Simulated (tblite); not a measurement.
# C3H9FSi (trimethylsilyl fluoride): GFN1-xTB

What is the energy difference between two shapes of C3H9FSi (trimethylsilyl fluoride) at GFN1-xTB? Input form: a Python script.

The calculation is run with tblite 0.8.0.

11 further runs of the same task are left out: 11 set aside as unsound or not needed.

## Step 1: The structure to begin with

C3H9FSi: 14 atoms, total charge 0, spin state singlet. SMILES: `C[Si](C)(C)F`. Geometry: optimised at GFN1-xTB.

Bond lengths: C1–Si2 1.911 Å, Si2–C3 1.911 Å, Si2–C4 1.911 Å, Si2–F5 1.595 Å, C1–H6 1.096 Å, C1–H7 1.094 Å, C1–H8 1.096 Å, C3–H9 1.096 Å, C3–H10 1.096 Å, C3–H11 1.094 Å, C4–H12 1.094 Å, C4–H13 1.096 Å, C4–H14 1.096 Å. Some angles: C1–Si2–C3 112.3°, C1–Si2–C4 112.3°, C1–Si2–F5 106.5°, C3–Si2–C4 112.3°, C3–Si2–F5 106.5°, C4–Si2–F5 106.5°, Si2–C1–H6 112.1°, Si2–C1–H7 113.8°, Si2–C1–H8 112.1°, Si2–C3–H9 112.1°.

## Step 2: The harmonic vibrations at GFN1-xTB

input.xyz reads:

```xyz
14

C     -1.736382     0.575016     0.166180
Si     0.114811     0.326069    -0.237955
C      1.211492     0.383690     1.326068
C      0.423303    -1.245204    -1.281091
F      0.551344     1.563924    -1.143343
H     -1.918503     1.514521     0.699699
H     -2.162193    -0.217020     0.789496
H     -2.353205     0.616462    -0.738415
H      1.087020     1.319701     1.881824
H      2.277854     0.315325     1.083840
H      1.008135    -0.422504     2.037302
H      0.162187    -2.174707    -0.766310
H      1.474037    -1.344051    -1.575476
H     -0.152699    -1.240224    -2.213117
```

script.py reads:

```python
"""GFN1-xTB harmonic vibrations"""
import json
import numpy as np
from tblite.interface import Calculator
from tblite.interface import symbols_to_numbers
from ase.data import atomic_masses

symbols = list(map(str, np.loadtxt("input.xyz", skiprows=2, usecols=0, dtype=str, ndmin=1)))
numbers = np.array(symbols_to_numbers(symbols))
positions = np.loadtxt("input.xyz", skiprows=2, usecols=(1, 2, 3), ndmin=2) / 0.529177210903

tb = Calculator("GFN1-xTB", numbers, positions, charge=0, uhf=0)
tb.set("verbosity", 0)
tb.set("accuracy", 0.01)
result = tb.singlepoint()
h = 0.005  # bohr
n = positions.size
H, D = np.zeros((n, n)), np.zeros((n, 3))
for a in range(n):
    g, d = [], []
    for sign in (1, -1):
        x = positions.ravel().copy()
        x[a] += sign * h
        tb.update(x.reshape(-1, 3))
        y = tb.singlepoint()
        g.append(y.get('gradient').ravel())
        d.append(y.get('dipole'))
    H[a], D[a] = (g[0] - g[1]) / (2 * h), (d[0] - d[1]) / (2 * h)
mass = np.repeat(atomic_masses[numbers], 3)
H = (H + H.T) / 2 / np.sqrt(np.outer(mass, mass))
# project out translations and rotations
com = positions - atomic_masses[numbers] @ positions / atomic_masses[numbers].sum()
T = [np.tile(v, len(numbers)) for v in np.eye(3)] + [np.cross(com, v).ravel() for v in np.eye(3)]
U, sv, _ = np.linalg.svd((np.array(T) * np.sqrt(mass)).T)
Q = U[:, (sv > 1e-3 * sv.max()).sum():]
w, V = np.linalg.eigh(Q.T @ H @ Q)
freq = np.sign(w) * np.sqrt(np.abs(w)) * 5140.487
inten = (((Q @ V).T / np.sqrt(mass)) @ D) ** 2
inten = inten.sum(axis=1) * 974.88
print(f"E = {result.get('energy'):.8f} Eh, max gradient {np.abs(result.get('gradient')).max():.2e} Eh/bohr")
print("mode   frequency/cm^-1   IR/(km/mol)")
for i, (v, s) in enumerate(zip(freq, inten), 1):
    print(f"{i:4d} {v:14.2f} {s:14.3f}")
zpe = freq[freq > 0].sum() / 2 / 219474.63
print(f"imaginary modes: {(freq < -10).sum()}, zero-point energy {zpe:.6f} Eh = {zpe * 27.211386:.4f} eV")
out = {k: np.asarray(result.get(k)).tolist() for k in ("energy", "gradient", "charges", "dipole", "orbital-energies", "orbital-occupations")}
out.update(symbols=symbols, positions=(positions * 0.529177210903).tolist(), frequencies=freq.tolist(), intensities=inten.tolist(), zpe=zpe)
json.dump(out, open("results.json", "w"))
```

Launch:

```sh
$ python script.py
```

What it wrote:

```text
E = -18.27606102 Eh, max gradient 2.27e-05 Eh/bohr
mode   frequency/cm^-1   IR/(km/mol)
   1         112.33          0.000
   2         125.44          0.005
   3         125.44          0.005
   4         160.80          0.156
   5         160.81          0.157
   6         192.28          0.464
   7         236.13         21.194
   8         236.14         21.199
   9         582.08          0.042
  10         639.59          0.000
  11         672.84          2.857
  12         672.85          2.857
  13         705.67         58.688
  14         705.68         58.677
  15         731.51         98.991
  16         753.36        384.779
  17         753.37        384.753
  18         817.33        447.614
  19        1337.69         13.052
  20        1340.73         73.504
  21        1340.73         73.507
  22        1447.79          0.012
  23        1447.80          0.013
  24        1451.17         12.374
  25        1451.81          0.000
  26        1453.66          3.523
  27        1453.66          3.524
  28        2970.83          5.464
  29        2970.85          5.482
  30        2972.65          0.213
  31        2997.78          0.019
  32        2998.43         23.186
  33        2998.45         23.218
  34        3012.25          0.647
  35        3012.27          0.494
  36        3012.42         48.315
imaginary modes: 0, zero-point energy 0.109477 Eh = 2.9790 eV
```

Wall time 2.6 s (1 thread of Intel Xeon at 2.50GHz (Skylake/Cascade Lake), shared host).

## Step 3: The distorted shape: energy and forces at GFN1-xTB

input.xyz reads:

```xyz
14

C     -1.905046    -0.069789     0.619992
Si    -0.103046    -0.291689     0.213892
C      0.953454    -0.255389     1.744792
C      0.189154    -1.834889    -0.783408
F      0.559500     1.586900    -1.160100
H     -2.073146     0.862611     1.164592
H     -2.267046    -0.892489     1.243192
H     -2.512246    -0.044589    -0.288208
H      0.810554     0.675711     2.298892
H      2.013554    -0.338989     1.492692
H      0.700454    -1.084789     2.411292
H     -0.090946    -2.724989    -0.212908
H      1.242254    -1.930889    -1.059208
H     -0.401246    -1.826189    -1.702908
```

calc.py reads:

```python
import json
import numpy as np
from tblite.interface import Calculator
from tblite.interface import symbols_to_numbers

symbols = list(map(str, np.loadtxt("input.xyz", skiprows=2, usecols=0, dtype=str, ndmin=1)))
numbers = np.array(symbols_to_numbers(symbols))
positions = np.loadtxt("input.xyz", skiprows=2, usecols=(1, 2, 3), ndmin=2) / 0.529177210903

xtb = Calculator("GFN1-xTB", numbers, positions, charge=0, uhf=0)
xtb.set("verbosity", 0)
xtb.set("accuracy", 0.1)
xtb.add("spin-polarization", 1.0)
wfn = xtb.singlepoint()

print(f"E(total): {wfn.get('energy'):.8f} Eh")
eps = np.atleast_2d(wfn.get("orbital-energies")) * 27.211386
occ = np.atleast_2d(wfn.get("orbital-occupations"))
filled = occ.sum(axis=0) if eps.shape[0] == 1 else occ[0]
homo = np.nonzero(filled > 0.5)[0].max()
print(f"HOMO {eps[0, homo]:.4f} eV")
if homo + 1 < eps.shape[1]:
    print(f"LUMO {eps[0, homo + 1]:.4f} eV, gap {eps[0, homo + 1] - eps[0, homo]:.4f} eV")
mu = wfn.get("dipole") * 2.541746
print(f"Dipole moment: {np.linalg.norm(mu):.4f} D, components " + " ".join(f"{c:.4f}" for c in mu))
q = wfn.get("charges")
g = wfn.get("gradient")
print("atom     charge      dE/dx        dE/dy        dE/dz   (Eh/bohr)")
for i, s in enumerate(symbols):
    print(f"{s:<2}{i + 1:<3} {q[i]:9.4f} {g[i, 0]:12.7f} {g[i, 1]:12.7f} {g[i, 2]:12.7f}")
print(f"gradient norm {np.linalg.norm(g):.6f} Eh/bohr")
out = {k: np.asarray(wfn.get(k)).tolist() for k in ("energy", "gradient", "charges", "dipole", "orbital-energies", "orbital-occupations")}
out.update(symbols=symbols, positions=(positions * 0.529177210903).tolist())
json.dump(out, open("results.json", "w"))
```

Launch:

```sh
$ python calc.py
```

What it wrote:

```text
E(total): -18.16726122 Eh
HOMO -11.0877 eV
LUMO -7.3722 eV, gap 3.7155 eV
Dipole moment: 6.4537 D, components -1.7665 -5.0099 3.6647
atom     charge      dE/dx        dE/dy        dE/dz   (Eh/bohr)
C 1     -0.1645    0.0064633   -0.0085604    0.0033718
Si2      0.4387   -0.0178664   -0.0506834    0.0370945
C 3     -0.1645   -0.0080084   -0.0076837   -0.0023060
C 4     -0.1645   -0.0041363    0.0003338    0.0104658
F 5     -0.4765    0.0210375    0.0596508   -0.0436285
H 6      0.0635    0.0049324   -0.0003877   -0.0005914
H 7      0.0502    0.0012255   -0.0003268   -0.0001620
H 8      0.0635    0.0046754   -0.0009394   -0.0014679
H 9      0.0635   -0.0032247    0.0001806   -0.0037713
H 10     0.0635   -0.0024483   -0.0004786   -0.0043008
H 11     0.0502   -0.0008065   -0.0001686   -0.0009827
H 12     0.0502   -0.0002635    0.0009417    0.0008315
H 13     0.0635   -0.0002855    0.0040306    0.0029078
H 14     0.0634   -0.0012946    0.0040910    0.0025392
gradient norm 0.103458 Eh/bohr
```

Wall time 1.4 s (1 thread of Intel Xeon at 2.50GHz (Skylake/Cascade Lake), shared host).

## Step 4: Summary of results

Level: GFN1-xTB.

| quantity | value |
| --- | --- |
| first shape: total energy | -18.27606 Eh |
| first shape: dipole moment | 1.84 D |
| first shape: HOMO energy | -11.72 eV |
| first shape: LUMO energy | -4.19 eV |
| first shape: HOMO–LUMO gap | 7.53 eV |
| first shape: largest force on an atom | 0.001 eV/Å |
| first shape: lowest harmonic wavenumber | 112 cm⁻¹ |
| first shape: highest harmonic wavenumber | 3012 cm⁻¹ |
| first shape: zero-point energy | 287.4 kJ/mol |
| distorted shape: total energy | -18.16726 Eh |
| distorted shape: dipole moment | 6.45 D |
| distorted shape: HOMO energy | -11.09 eV |
| distorted shape: LUMO energy | -7.37 eV |
| distorted shape: HOMO–LUMO gap | 3.72 eV |
| distorted shape: largest force on an atom | 3.951 eV/Å |
| energy change with the atoms displaced | 2.961 eV |

**Reading.** With the atoms displaced the energy rises by 2.96 eV (68 kcal/mol). All 36 modes (first shape) are real, so the shape is a minimum at this level. Mulliken charges (distorted shape) run from -0.48 on F5 to +0.44 on Si2.
